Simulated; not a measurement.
**CoIrRuAu: random occupations of a lattice**

This session takes CoIrRuAu and sets out to see how the arrangement of the elements on one lattice changes energy, volume and gap.

Program: an electronic-structure code. Level of theory: DFT PBEsol, scalar-relativistic, plane waves, PAW. These are calculated values, not measurements.

## Step 1: Starting point

The cell holds 16 atoms (Au4Co4Ir4Ru4): a = 5.486 Å, b = 5.486 Å, c = 8.778 Å, α = 90.00°, β = 90.00°, γ = 120.00°.

The sites of an ideal hcp lattice, at a guessed lattice constant, take 4 Ru, 4 Ir, 4 Co, 4 Au (sublattices apart by semicolons), with a shake of 0.02 Å. Warren-Cowley parameters of the first shell (negative: unlike neighbours preferred): Au-Co -0.17, Au-Ir -0.17, Au-Ru +0.00, Co-Ir -0.25, Co-Ru -0.08, Ir-Ru -0.25. In a cell this small the draw can fall short of the order aimed at.

Coordinates:

```cif
data_structure
_symmetry_space_group_name_H-M 'P 1'
_symmetry_Int_Tables_number 1
_cell_length_a 5.4862
_cell_length_b 5.4862
_cell_length_c 8.7779
_cell_angle_alpha 90.000
_cell_angle_beta 90.000
_cell_angle_gamma 120.000
_cell_volume 228.80
loop_
_atom_site_label
_atom_site_type_symbol
_atom_site_fract_x
_atom_site_fract_y
_atom_site_fract_z
_atom_site_occupancy
Co1 Co 0.82702 0.16149 0.62554 1
Co2 Co 0.83129 0.67326 0.12425 1
Co3 Co 0.66451 0.33247 0.87451 1
Co4 Co 0.16391 0.83046 0.37376 1
Ru1 Ru 0.82748 0.16659 0.12513 1
Ru2 Ru 0.16259 0.33272 0.87640 1
Ru3 Ru 0.66982 0.83199 0.37066 1
Ru4 Ru 0.16881 0.83840 0.87312 1
Ir1 Ir 0.33537 0.17351 0.62769 1
Ir2 Ir 0.32622 0.66041 0.12312 1
Ir3 Ir 0.66839 0.33877 0.37452 1
Ir4 Ir 0.66422 0.83050 0.87745 1
Au1 Au 0.33109 0.17160 0.12683 1
Au2 Au 0.33647 0.66977 0.62286 1
Au3 Au 0.83312 0.67244 0.62286 1
Au4 Au 0.17149 0.33679 0.36967 1
```

## Step 2: Relaxation without symmetry, coarse mesh

A cheap relaxation: coarse mesh, no symmetry, loose thresholds.

The input, input.yaml:

```yaml
crystal:
  lattice:
    - [2.74308, -4.7511539, 0.0]
    - [2.74308, 4.7511539, 0.0]
    - [0.0, 0.0, 8.777856]
  atoms:
    - { symbol: Co, position: [0.8270178954, 0.1614893253, 0.6255404424], spin: 3.0 }
    - { symbol: Co, position: [0.8312910977, 0.673258373, 0.1242533958], spin: 3.0 }
    - { symbol: Co, position: [0.6645122342, 0.3324748182, 0.8745098659], spin: 3.0 }
    - { symbol: Co, position: [0.1639091436, 0.8304601925, 0.3737608913], spin: 3.0 }
    - { symbol: Ru, position: [0.8274817245, 0.1665939276, 0.1251253338] }
    - { symbol: Ru, position: [0.1625861408, 0.3327192575, 0.8764048945] }
    - { symbol: Ru, position: [0.6698202686, 0.8319911942, 0.3706642019] }
    - { symbol: Ru, position: [0.1688104456, 0.8384005919, 0.8731206164] }
    - { symbol: Ir, position: [0.3353746054, 0.1735094754, 0.6276876019] }
    - { symbol: Ir, position: [0.326220017, 0.6604128347, 0.1231181491] }
    - { symbol: Ir, position: [0.6683912673, 0.3387724017, 0.374520557] }
    - { symbol: Ir, position: [0.6642206226, 0.830503968, 0.8774519806] }
    - { symbol: Au, position: [0.3310911301, 0.1716003336, 0.1268318285] }
    - { symbol: Au, position: [0.3364701895, 0.669774323, 0.6228587287] }
    - { symbol: Au, position: [0.8331165732, 0.6724391269, 0.6228583076] }
    - { symbol: Au, position: [0.1714874737, 0.336794727, 0.3696699598] }
  symmetry: { detect: false }
basis:
  ecutwfc: 420
kpoints:
  mp_grid: { grid: [3, 3, 2], shift: [0.0, 0.0, 0.5] }
hamiltonian:
  xc: pbesol
scf:
  occupations: { method: gaussian, width: 0.1 }
  lower_state_search: "off"
output:
  forces: true
  stress: true
  eigenvalues: true
  populations: true
magnetization:
  spin_polarized: true
relax:
  adjacent_minimum: "off"
  f_tol: 0.04
  max_steps: 50
  cell: { stress_tol: 0.3 }
```

On the command line:

```bash
$ dft run input.yaml --threads 4 --pin off --max-ram 9216MiB --backend cpu --events-out ev --progress --plain --runs-dir out
```

What it wrote, cut to the lines that bear on the results:

```text
Warning: RAYON_NUM_THREADS=4 ignored (pool sized by the plan → 4); use --threads N
[...]
Pseudopotentials: kind: paw
Pseudopotential: Co, paw, valence charge 17, recommended cutoff 420 eV (normal), Co.paw
Pseudopotential: Ru, paw, valence charge 16, recommended cutoff 420 eV (normal), Ru.paw
Pseudopotential: Ir, paw, valence charge 17, recommended cutoff 420 eV (normal), Ir.paw
Pseudopotential: Au, paw, valence charge 19, recommended cutoff 420 eV (normal), Au.paw
Functional definition: PBEsol
[...]
Crystal: 16 atoms, lattice volume = 228.800 Å³
Basis set: ecut = 420 eV, 4463 PW (Γ), exchange–correlation on 80×80×120 points (8 copies of the dense FFT grid, shifted against one another)
Bands: 173, of which v1, the nominal top of the filled ones, is band 138 counted from 1 (137 counted from 0)
Symmetry: 1 space group operations
k-points: 9 of 18 (time reversal used)
[...]
Starting moments: Σ|m| = 12 μB on 4 of 16 sites
[...]
SCF iter   1: F=—  HF=-142877.503533 eV  |F-HF|=—  |Δ(HF+E_count)|=         —  Δρ=2.60e-1 (↑8.90e-2 ↓2.60e-1)  dr2=2.66e2  dr2_m=3.67e1  M=3.788 μB ∫|m|=4.068 μB  β_m=0.30  ethr=3.10e-3  ⟨swp⟩=4.8  Hψ=9133  notcnv=0  defer=146
[...]
spin=Collinear: Kerker preconditioning applied to the charge; magnetization (m = ρ↑ − ρ↓) channel mixes plain (no charge-response kernel on spin).
[...]
spin-set hold released at iteration 7 (the charge has settled, or the pull on large starting moments outlasts its swing): the magnetisation degrees of freedom join the quasi-Newton model from the next iteration; the mixer history was flushed
[...]
SCF iter  29: F=—  HF=-142856.826554 eV  |F-HF|=—  |Δ(HF+E_count)|=   1.53e-6  Δρ=8.70e-5 (↑3.12e-5 ↓8.70e-5)  dr2=3.09e-5  dr2_m=2.60e-6  M=10.356 μB ∫|m|=10.951 μB  β_m=0.32  ethr=1.30e-8  ⟨swp⟩=1.9  Hψ=2877  notcnv=0  defer=386
```

## Step 3: The output, continued: elements placed on the hcp lattice with unlike neighbours

Output, continued:

```text
SCF iter  30: F=—  HF=-142856.826554 eV  |F-HF|=—  |Δ(HF+E_count)|=   3.78e-7  Δρ=7.99e-5 (↑2.07e-5 ↓7.99e-5)  dr2=2.22e-5  dr2_m=2.16e-6  M=10.356 μB ∫|m|=10.951 μB  β_m=0.23  ethr=1.12e-8  ⟨swp⟩=1.2  Hψ=2740  notcnv=0  defer=386
SCF iter  31: F=—  HF=-142856.826553 eV  |F-HF|=—  |Δ(HF+E_count)|=   4.65e-7  Δρ=2.29e-5 (↑9.66e-6 ↓2.29e-5)  dr2=1.53e-6  dr2_m=2.57e-7  M=10.355 μB ∫|m|=10.951 μB  β_m=0.39  ethr=8.06e-9  ⟨swp⟩=1.0  Hψ=2728  notcnv=0  defer=386
SCF iter  32: F=—  HF=-142856.826553 eV  |F-HF|=—  |Δ(HF+E_count)|=   6.15e-8  Δρ=2.22e-5 (↑8.12e-6 ↓2.22e-5)  dr2=1.61e-6  dr2_m=1.97e-7  M=10.356 μB ∫|m|=10.951 μB  β_m=0.39  ethr=5.56e-10  ⟨swp⟩=1.0  Hψ=2728  notcnv=0  defer=386
SCF iter  33: F=—  HF=-142856.826553 eV  |F-HF|=—  |Δ(HF+E_count)|=   3.45e-8  Δρ=2.31e-5 (↑6.79e-6 ↓2.31e-5)  dr2=1.80e-6  dr2_m=1.78e-7  M=10.356 μB ∫|m|=10.952 μB  β_m=0.28  ethr=5.56e-10  ⟨swp⟩=1.5  Hψ=2811  notcnv=0  defer=386
SCF iter  34: F=—  HF=-142856.826553 eV  |F-HF|=—  |Δ(HF+E_count)|=   4.44e-8  Δρ=1.10e-5 (↑3.65e-6 ↓1.10e-5)  dr2=4.31e-7  dr2_m=3.98e-8  M=10.356 μB ∫|m|=10.952 μB  β_m=0.23  ethr=5.56e-10  ⟨swp⟩=1.5  Hψ=2816  notcnv=0  defer=386
SCF iter  35: F=—  HF=-142856.826553 eV  |F-HF|=—  |Δ(HF+E_count)|=   2.44e-9  Δρ=5.64e-6 (↑2.43e-6 ↓5.64e-6)  dr2=1.19e-7  dr2_m=1.25e-8  M=10.356 μB ∫|m|=10.952 μB  β_m=0.21  ethr=1.56e-10  ⟨swp⟩=1.0  Hψ=2728  notcnv=0  defer=386
SCF iter  36: F=-142856.826553 eV  HF=-142856.826553 eV  |F-HF|=2.78e-8  |Δ(HF+E_count)|=   1.43e-9  Δρ=2.84e-6 (↑1.88e-6 ↓2.84e-6)  dr2=3.67e-8  dr2_m=3.65e-9  M=10.356 μB ∫|m|=10.952 μB  ethr=3.62e-11  ⟨swp⟩=9.1  Hψ=10296  notcnv=0
SCF 1 converged in 36 iterations: F = -142856.826553 eV  dr2 = 3.67e-8
relax step   1: F+E_penalty+E_count = -142856.82655342 eV  Δ(F+E_penalty+E_count) = +0.000e0 eV  max|allowed force component| = 1.633e0 eV/Å  Δτ_max = 0.0000 Å  P = -7.411 GPa  Ω = 228.800 Å³  (36 SCF iters, dr2 threshold 1.00e-7 eV, accepted)
[... from here on, the SCF cycles and remarks between the steps are left out ...]
relax step   2: F+E_penalty+E_count = -142856.88844426 eV  Δ(F+E_penalty+E_count) = -6.189e-2 eV  max|allowed force component| = 2.302e0 eV/Å  Δτ_max = 0.1530 Å  P = +12.733 GPa  Ω = 213.334 Å³  energy of the carried Pulay correction = +7.584e-3 eV  (24 SCF iters, dr2 threshold 1.60e-6 eV, accepted)
relax step   3: F+E_penalty+E_count = -142857.60218160 eV  Δ(F+E_penalty+E_count) = -7.137e-1 eV  max|allowed force component| = 4.085e-1 eV/Å  Δτ_max = 0.0796 Å  P = -2.340 GPa  Ω = 223.505 Å³  energy of the carried Pulay correction = +2.538e-3 eV  (22 SCF iters, dr2 threshold 1.60e-6 eV, accepted)
relax step   4: F+E_penalty+E_count = -142857.68093607 eV  Δ(F+E_penalty+E_count) = -7.875e-2 eV  max|allowed force component| = 3.459e-1 eV/Å  Δτ_max = 0.1375 Å  P = -0.712 GPa  Ω = 222.277 Å³  energy of the carried Pulay correction = +3.135e-3 eV  (22 SCF iters, dr2 threshold 1.60e-6 eV, accepted)
relax step   5: F+E_penalty+E_count = -142857.72384691 eV  Δ(F+E_penalty+E_count) = -4.291e-2 eV  max|allowed force component| = 1.718e-1 eV/Å  Δτ_max = 0.0702 Å  P = -0.143 GPa  Ω = 221.932 Å³  energy of the carried Pulay correction = +3.303e-3 eV  (18 SCF iters, dr2 threshold 1.60e-6 eV, accepted)
relax step   6: F+E_penalty+E_count = -142857.73605951 eV  Δ(F+E_penalty+E_count) = -1.221e-2 eV  max|allowed force component| = 7.977e-2 eV/Å  Δτ_max = 0.0487 Å  P = +0.048 GPa  Ω = 221.733 Å³  energy of the carried Pulay correction = +3.400e-3 eV  (18 SCF iters, dr2 threshold 1.60e-6 eV, accepted)
relax step   7: F+E_penalty+E_count = -142857.73786136 eV  Δ(F+E_penalty+E_count) = -1.802e-3 eV  max|allowed force component| = 1.751e-2 eV/Å  Δτ_max = 0.0117 Å  P = +0.019 GPa  Ω = 221.775 Å³  energy of the carried Pulay correction = +3.380e-3 eV  (18 SCF iters, dr2 threshold 3.98e-7 eV, accepted)
relax step   8: F+E_penalty+E_count = -142857.73440286 eV  Δ(F+E_penalty+E_count) = +3.459e-3 eV  max|allowed force component| = 1.747e-2 eV/Å  Δτ_max = 0.0000 Å  P = +0.028 GPa  Ω = 221.775 Å³  stress off target by 5.25e-2 GPa  SCF on the basis re-selected at this cell (its energy is not comparable with the rows above)  (16 SCF iters)
basis re-selected at this cell: Δ(F+E_penalty+E_count) = +3.459e-3 eV, ΔP = +0.009 GPa vs the last step (what re-selecting the basis moved, of the pressure what is left beyond the Pulay correction that the steps carried, after the strain that the cell walked since its last selection, with what the two solves' SCF thresholds leave and, on support functions, any second-order correction that the steps lacked; it is no measure of the basis error at this ecutwfc). This SCF's stress stands 5.25e-2 GPa from its target on what of the cell is left free (relax.cell.stress_tol is 3.00e-1 GPa) and its largest allowed force component is 1.75e-2 eV/Å (relax.f_tol is 4.00e-2 eV/Å): within both
SCF converged after 16 iterations
Magnetization: 8.5420 μB (142.2710 up, 133.7290 down)
Absolute magnetization: 9.0955 μB (∫|ρ↑−ρ↓|, with the PAW one-centre terms)
Spin contamination: 0.4346 ħ² per cell (⟨S²⟩ above its minimum at these occupations)
Per-site moments (μB) at R_I (Å): [(1.6477001696822713, 1.03320554933276), (1.5491147765553053, 1.046546016887246), (1.562124964784718, 1.03320554933276), (1.6537560001709333, 1.0560923849057178), (0.2646955348349192, 1.0575862007744496), (0.09007501446392523, 1.0462488572745081), (0.44885163604047457, 1.046546016887246), (0.2551664281259247, 1.0462488572745081), (0.2075462196773832, 1.0679078668730217), (0.12121786297737722, 1.0645708629850232), (0.32902921618072434, 1.0765672055872075), (0.2256484593227494, 1.0645872461321162), (0.08748939421949799, 1.0861800627312543), (0.04300871284920505, 1.1005012282067888), (0.06882166198002485, 1.1043585437553778), (0.06637444996712695, 1.0994067894692026)]
Free energy (F): -142857.734403 eV
Harris-Foulkes:  -142857.734403 eV  (|F-HF|=2.36e-9)
Internal energy: -142857.622525 eV  (E = F + TS)
E sigma→0 (E₀):  -142857.678464 eV
Entropy (-TS):   -0.111878 eV (-6.992 meV/atom)
Fermi energy:    22.317009 eV
--- Per-component energies (eV) ---
  E_band       = -2312.795168
  E_kinetic    = 8776.281567
  E_local      = -27865.899190  (includes V_loc(G=0)·N_el)
  E_nonlocal   = 3826.123967
  E_hartree    = 11125.214749
  E_xc         = -3360.594305
  E_vxc        = -4069.256643  (∫ρ·V_xc dr)
  E_paw        = -94146.513043  (= ΣΔE_a)
  E_vpaw       = -5230.477818  (= ΣTr[D̂ρ^β])
  E_aug_tail   = 0.005098  (compensation charges beyond the density's cutoff)
  E_ewald      = -41216.307283
  E_core_change = 4.065916  (= ΣΔE_core)
  E_smearing   = -0.111878  (= −TS)
  E_closure    = 0.000000  (closes the sum)
  Σ components = -142857.734403   (vs F -142857.734403, Δ=0.00e0)
--- Forces (eV/Å), atoms counted from 1 ---
  atom   1  Co    -0.00349380    -0.00006409     0.00110898
  atom   2  Co    -0.00689802    -0.00763193    -0.00406291
  atom   3  Co    -0.00107545     0.00491297     0.00140173
  atom   4  Co     0.00765035    -0.00139407    -0.00007826
  atom   5  Ru     0.00584397     0.01280260     0.00913947
  atom   6  Ru     0.00906110     0.00234035    -0.00575093
  atom   7  Ru    -0.00757894     0.00801136     0.01157157
  atom   8  Ru    -0.00286688     0.00084302    -0.00466362
  atom   9  Ir     0.00206140    -0.00125669    -0.00463059
  atom  10  Ir    -0.01746768    -0.00524340    -0.00347684
  atom  11  Ir    -0.00553265    -0.01737173     0.00606577
  atom  12  Ir     0.00344953     0.00295865     0.00171841
  atom  13  Au     0.00519295     0.00001468    -0.00803665
  atom  14  Au     0.00726192    -0.00694479     0.00455510
  atom  15  Au     0.00285871     0.00154786     0.00293525
  atom  16  Au     0.00153934     0.00647817    -0.00778836
  max |Σ_I F_I| component: 8.13e-6 eV/Å
--- Stress (GPa, compression-positive) ---
        0.017896       0.009911       0.009186
        0.009912       0.015761      -0.006278
        0.009186      -0.006278       0.049690
  P = ⅓ Tr σ = 0.0278 GPa (0.278 kbar)
--- Band table (eV; the first three rows and the last of 18) ---
  k-point 0 ↑: bands = ["-84.1302", "-83.9934", "-83.9689", "-83.8838", "-73.4861", "-73.4523", "-73.3827", "-73.3572", "-70.4165", "-70.2049", "-69.9790", "-69.9525", "-50.7488", "-50.7109", "-50.6583", "-50.5120", "-36.9515", "-36.9201", "-36.8891", "-36.8643", "-36.8630", "-36.8541", "-36.8445", "-36.8056", "-36.7857", "-36.7570", "-36.7420", "-36.6912", "-35.5802", "-35.5115", "-35.4757", "-35.4649", "-35.4479", "-35.3763", "-35.3635", "-35.3463", "-35.3307", "-35.3008", "-35.2604", "-35.1621", "-27.4201", "-27.3240", "-27.2330", "-27.0820", "-27.0310", "-27.0010", "-26.9964", "-26.8446", "-26.8314", "-26.8206", "-26.7952", "-26.7518", "-21.0756", "-21.0173", "-20.7868", "-20.7536", "-20.7420", "-20.7166", "-20.6619", "-20.5987", "-20.5618", "-20.4943", "-20.4550", "-20.4297", "12.4404", "13.5082", "14.5963", "14.7515", "14.9425", "15.0337", "15.0887", "15.1449", "15.2625", "15.3715", "15.4256", "15.5944", "15.6633", "15.6962", "15.9740", "16.0446", "16.1107", "16.2378", "16.4976", "16.6287", "16.9009", "16.9589", "17.0687", "17.1757", "17.2901", "17.5924", "17.8005", "17.9369", "18.0344", "18.0769", "18.2796", "18.3194", "18.4714", "18.6079", "18.8196", "18.9007", "18.9493", "19.0174", "19.0665", "19.1075", "19.2014", "19.3802", "19.4155", "19.4961", "19.6130", "19.6465", "19.7808", "19.8716", "19.9207", "20.0081", "20.1258", "20.2185", "20.2846", "20.3983", "20.4630", "20.5179", "20.5941", "20.7444", "20.8218", "20.9291", "20.9636", "21.0915", "21.2140", "21.2670", "21.3246", "21.3645", "21.5378", "21.6094", "21.7304", "21.8491", "21.9830", "22.0727", "22.2986", "22.3331", "22.3931", "22.5397", "22.5740", "22.6731", "22.7086", "22.7868", "22.8631", "22.9279", "23.0060", "23.1142", "23.1839", "23.4328", "23.7876", "24.1325", "24.1554", "24.4543", "24.7822", "24.9538", "25.2926", "25.9682", "26.2074", "26.2506", "27.9881", "28.7468", "29.0859", "29.2158", "29.4465", "30.1023", "30.3259", "30.5956", "30.8938", "31.2367", "31.5490", "31.8119", "31.9519"]
[... 3 lines left out ...]
--- Relaxed structure (7 steps of the walk, 7 accepted, 1 SCFs on fresh bases) ---
  F+E_penalty+E_count = -142857.73440286 eV   max|allowed force component| = 1.747e-2 eV/Å   (the final SCF, on the basis selected at the relaxed cell)
  cell:  # Å, volume = 221.7748 Å³
    - [2.7033829114508774, -4.670186966732685, 0.033087263185587024]
    - [2.70332761946494, 4.670155043889523, 0.09263154681185184]
    - [0.2011500959959022, 0.05500465342687704, 8.788096576998786]
  atoms:
    - { symbol: Co, position: [0.8349912130959288, 0.19318204666573346, 0.6412768590948841] }
    - { symbol: Co, position: [0.8315294597897314, 0.6555337010040125, 0.12424552429805918] }
    - { symbol: Co, position: [0.6831567537164127, 0.3462252673436349, 0.8736406185447377] }
    - { symbol: Co, position: [0.14774386419690258, 0.8001125652081519, 0.35645318263802506] }
    - { symbol: Ru, position: [0.8300676194310475, 0.17110410477767607, 0.11920494115807338] }
    - { symbol: Ru, position: [0.15914414072192318, 0.3518309539409184, 0.8760755621432383] }
    - { symbol: Ru, position: [0.6509690565013568, 0.81212056165888, 0.3485172479189994] }
    - { symbol: Ru, position: [0.1509561173799727, 0.8174858349119758, 0.878927692376671] }
    - { symbol: Ir, position: [0.34732386609083427, 0.1880345048112481, 0.6454276587223006] }
    - { symbol: Ir, position: [0.32448850861076567, 0.6595004136527287, 0.11755580377046877] }
    - { symbol: Ir, position: [0.6634776789906778, 0.31876367002227285, 0.38016240277444624] }
    - { symbol: Ir, position: [0.683798673683117, 0.8511305611273081, 0.8878923535242895] }
    - { symbol: Au, position: [0.332764130910381, 0.16310252993803787, 0.11847565032764258] }
    - { symbol: Au, position: [0.34852097327810827, 0.6976007577714965, 0.6191806174123079] }
    - { symbol: Au, position: [0.8450486981501226, 0.6951982509280953, 0.6178437837409798] }
    - { symbol: Au, position: [0.14782007465271826, 0.3002691467378315, 0.3834968567548755] }
--- Löwdin populations: 16 sites ---
  site symbol       q [e]    m [muB]
     0     Co     16.6610     1.6237
     1     Co     16.6266     1.5181
     2     Co     16.6095     1.5339
     3     Co     16.6637     1.6302
     4     Ru     16.1366     0.2953
     5     Ru     16.1419     0.0976
     6     Ru     16.2300     0.5009
     7     Ru     16.1477     0.2885
     8     Ir     16.9776     0.2334
     9     Ir     16.8101     0.1369
    10     Ir     16.9764     0.3712
    11     Ir     16.8338     0.2558
    12     Au     18.5419     0.0863
    13     Au     18.6209     0.0406
    14     Au     18.6378     0.0739
    15     Au     18.6160     0.0665
  spilling = 0.010030 (of n_electrons = 276.000000)
```

It took 5.1 min on 4 threads of Intel Xeon Platinum 8259CL at 2.50GHz (Skylake/Cascade Lake), shared host; peak memory 1.5 GiB.

Relaxation path:

```
step  energy from step 1 (eV/cell)  largest force component (eV/Å)  pressure (GPa)  volume (Å³)
   1                        0.0000                          1.6327           -7.41       228.80
   2                       -0.0619                          2.3015           12.73       213.33
   3                       -0.7756                          0.4085           -2.34       223.50
   4                       -0.8544                          0.3459           -0.71       222.28
   5                       -0.8973                          0.1718           -0.14       221.93
   6                       -0.9095                          0.0798            0.05       221.73
   7                       -0.9113                          0.0175            0.02       221.77
   8                       -0.9079                          0.0175            0.03       221.77
```

Step 1 is the start. Step 8 repeats the geometry before on a plane-wave basis chosen anew for that cell, so the energy can jump there without any move; the table keeps such jumps.

| input's cell | before | after | change |
| --- | --- | --- | --- |
| a (Å) | 5.486 | 5.396 | -1.6 % |
| b (Å) | 5.486 | 5.397 | -1.6 % |
| c (Å) | 8.778 | 8.791 | +0.1 % |
| α (°) | 90.00 | 88.05 | -1.95° |
| β (°) | 90.00 | 89.30 | -0.70° |
| γ (°) | 120.00 | 119.86 | -0.14° |
| volume (Å³/atom) | 14.30 | 13.86 | -3.1 % |

The atom that moved most is Ru7, by 0.23 Å, apart from the change of the cell.

[end of part 1 of 2]
